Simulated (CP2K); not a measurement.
**InCl2 (SMILES [Cl][In][Cl]): GFN1-xTB**

What is the vertical electron affinity of InCl2 at GFN1-xTB? 

Program for the calculation: CP2K 2026.2.

3 further runs of the same task are left out: 1 that didn't finish, 2 set aside as unsound or not needed.

### Step 1. Starting point

InCl2: 3 atoms, total charge 0, spin state doublet. As SMILES, `[Cl][In][Cl]`. The shape comes from GFN2-xTB, which is rough for such elements, and wasn't checked as a minimum.

Bond lengths: Cl1–In2 2.407 Å, In2–Cl3 2.407 Å. Angles: Cl1–In2–Cl3 115.9°.

### Step 2. Energy and forces at GFN1-xTB

Contents of molecule.xyz:

```xyz
3

Cl     1.498160     1.108630     0.931400
In    -0.549010     0.608760    -0.231040
Cl    -0.949140    -1.717400    -0.700360
```

Contents of calc.inp:

```
&FORCE_EVAL
   METHOD QS
   &DFT
      MULTIPLICITY 2
      SPIN_POLARIZED T
      &QS
         METHOD XTB
         EPS_DEFAULT 1.0E-10
         &XTB
            GFN_TYPE TBLITE
            &TBLITE
               METHOD GFN1
            &END TBLITE
            CHECK_ATOMIC_CHARGES F
         &END XTB
      &END QS
      &POISSON
         PERIODIC NONE
         POISSON_SOLVER ANALYTIC
      &END POISSON
      &SCF
         SCF_GUESS ATOMIC
         EPS_SCF 1.0E-07
         MAX_SCF 150
         ADDED_MOS 4
         &DIAGONALIZATION
            ALGORITHM STANDARD
         &END DIAGONALIZATION
         &MIXING
            METHOD DIRECT_P_MIXING
            ALPHA 0.4
         &END MIXING
      &END SCF
      &PRINT
         &MOMENTS
            PERIODIC F
            REFERENCE COM
            MAX_MOMENT 1
         &END MOMENTS
         &MO ON
            ENERGIES T
            OCCUPATION_NUMBERS T
            NDIGITS 6
            &EACH
               QS_SCF 0
            &END EACH
            ADD_LAST NUMERIC
         &END MO
         &HIRSHFELD OFF
         &END HIRSHFELD
      &END PRINT
   &END DFT
   &SUBSYS
      &CELL
         ABC 12.4 12.8 11.6
         PERIODIC NONE
      &END CELL
      &TOPOLOGY
         COORD_FILE_NAME molecule.xyz
         COORD_FILE_FORMAT XYZ
         &CENTER_COORDINATES
         &END CENTER_COORDINATES
      &END TOPOLOGY
   &END SUBSYS
   &PRINT
      &FORCES ON
      &END FORCES
   &END PRINT
&END FORCE_EVAL

&GLOBAL
   PROJECT calc
   RUN_TYPE ENERGY_FORCE
   PRINT_LEVEL MEDIUM
&END GLOBAL
```

Started as:

```sh
$ OMP_NUM_THREADS=1 cp2k.psmp calc.inp > calc.out
```

Standard output:

```text
CP2K| version string:                                       CP2K version 2026.2
[...]
 GLOBAL| Method name                                                        CP2K
[...]
 GLOBAL| Run type                                                   ENERGY_FORCE
[...]
                             - Atoms:                                          3
[...]
                             - Spherical basis functions:                     27
[...]
 Number of electrons:                                                          9
[...]
  *** SCF run converged in    10 steps ***
[...]
  Fermi energy:                                                -0.39303937370716
[...]
 TB_DIPOLE| Moment [Debye]         -1.68945513       1.87262437      -0.71104517
 TB_DIPOLE| Derivative [a.u.]       0.00000000       0.00000000       0.00000000
[...]
 ENERGY| Total FORCE_EVAL ( QS ) energy [hartree]            -10.095392671099850
 FORCES| Atomic forces [hartree/bohr]
 FORCES|   Atom     x               y               z               |f|
 FORCES|      1  1.68249837E-02  1.31222551E-03  9.24991276E-03   1.92448148E-02
 FORCES|      2 -1.60023009E-02  1.77756905E-02 -6.73075231E-03   2.48465658E-02
 FORCES|      3 -8.22682841E-04 -1.90879160E-02 -2.51916044E-03   1.92710019E-02
 FORCES| Sum    -1.62630326E-17  1.38777878E-17 -3.03576608E-18
 FORCES| Total atomic force                                       2.15938672E-17
[...]
```

Run time: 0.46 s. Hardware: 1 thread of Arm Neoverse N1, shared host; peak memory 0.14 GiB.

### Step 3. The singlet anion, same level

molecule.xyz is that of step 2.

Contents of molecule.inp:

```
&GLOBAL
  PROJECT molecule
  RUN_TYPE ENERGY_FORCE
  PRINT_LEVEL MEDIUM
&END GLOBAL
&FORCE_EVAL
  METHOD QUICKSTEP
  &DFT
    CHARGE -1
    &QS
      METHOD XTB
      EPS_DEFAULT 1.0E-10
      &XTB
        GFN_TYPE TBLITE
        &TBLITE
          METHOD GFN1
        &END TBLITE
        CHECK_ATOMIC_CHARGES F
      &END XTB
    &END QS
    &POISSON
      PERIODIC NONE
      POISSON_SOLVER ANALYTIC
    &END POISSON
    &SCF
      SCF_GUESS ATOMIC
      EPS_SCF 1.0E-07
      MAX_SCF 150
      ADDED_MOS 2
      &DIAGONALIZATION
        ALGORITHM STANDARD
      &END DIAGONALIZATION
      &MIXING
        METHOD DIRECT_P_MIXING
        ALPHA 0.4
      &END MIXING
      &SMEAR ON
        METHOD FERMI_DIRAC
        ELECTRONIC_TEMPERATURE [K] 300
      &END SMEAR
    &END SCF
    &PRINT
      &MOMENTS
        PERIODIC F
        REFERENCE COM
        MAX_MOMENT 1
      &END MOMENTS
      &MO ON
        ENERGIES T
        OCCUPATION_NUMBERS T
        NDIGITS 6
        &EACH
          QS_SCF 0
        &END EACH
        ADD_LAST NUMERIC
      &END MO
      &HIRSHFELD OFF
      &END HIRSHFELD
    &END PRINT
  &END DFT
  &SUBSYS
    &CELL
      ABC 12.4 12.8 11.6
      PERIODIC NONE
    &END CELL
    &TOPOLOGY
      COORD_FILE_NAME molecule.xyz
      COORD_FILE_FORMAT XYZ
      &CENTER_COORDINATES
      &END CENTER_COORDINATES
    &END TOPOLOGY
  &END SUBSYS
  &PRINT
    &FORCES ON
    &END FORCES
  &END PRINT
&END FORCE_EVAL
```

Started as:

```sh
$ OMP_NUM_THREADS=1 cp2k.psmp -i molecule.inp -o molecule.out
```

Standard output:

```text
CP2K| version string:                                       CP2K version 2026.2
[...]
 GLOBAL| Method name                                                        CP2K
[...]
 GLOBAL| Run type                                                   ENERGY_FORCE
[...]
                             - Atoms:                                          3
[...]
                             - Spherical basis functions:                     27
[...]
 Number of electrons:                                                         18
[...]
  *** SCF run converged in     8 steps ***
[...]
  Fermi energy:                                                -0.03090368375399
[...]
 TB_DIPOLE| Moment [Debye]         -3.06543032       3.39833741      -1.29009487
 TB_DIPOLE| Derivative [a.u.]       0.00000000       0.00000000       0.00000000
[...]
 ENERGY| Total FORCE_EVAL ( QS ) energy [hartree]            -10.405374312356344
 FORCES| Atomic forces [hartree/bohr]
 FORCES|   Atom     x               y               z               |f|
 FORCES|      1  5.73872159E-02  5.98045881E-03  3.17133896E-02   6.58391792E-02
 FORCES|      2 -5.32616120E-02  5.90982571E-02 -2.24096033E-02   8.26534550E-02
 FORCES|      3 -4.12560394E-03 -6.50787160E-02 -9.30378627E-03   6.58697223E-02
 FORCES| Sum    -2.60208521E-18 -1.38777878E-17 -3.46944695E-18
 FORCES| Total atomic force                                       1.45396322E-17
[...]
```

It took 0.42 s on 1 thread of Arm Neoverse N1, shared host; peak memory 0.14 GiB.

### Step 4. What came out

At GFN1-xTB:

| quantity | value |
| --- | --- |
| doublet InCl2: total energy | -10.09539 Eh |
| doublet InCl2: dipole moment (from atomic charges alone) | 2.62 D |
| doublet InCl2: HOMO energy (highest over α and β) | -10.84 eV |
| doublet InCl2: LUMO energy (lowest over α and β) | -10.55 eV |
| doublet InCl2: largest force on an atom | 1.278 eV/Å |
| singlet anion: total energy | -10.40537 Eh |
| singlet anion: HOMO energy | -6.43 eV |
| singlet anion: LUMO energy | 0.06 eV |
| singlet anion: HOMO–LUMO gap | 6.48 eV |
| singlet anion: largest force on an atom | 4.250 eV/Å |
| vertical electron affinity (to the singlet anion) | 8.435 eV |

**Reading.** At fixed nuclei the extra electron is bound by 8.44 eV (814 kJ/mol). The largest force (doublet InCl2) is 1.28 eV/Å: the shape isn't a stationary point for this species at this level. A minimal valence basis can't be trusted even for the sign of an electron affinity. No empirical shift is applied, and without it xTB methods put this difference several eV too high. The dipole (doublet InCl2) comes from point charges on the atoms alone, without atomic dipoles, so it is partial.
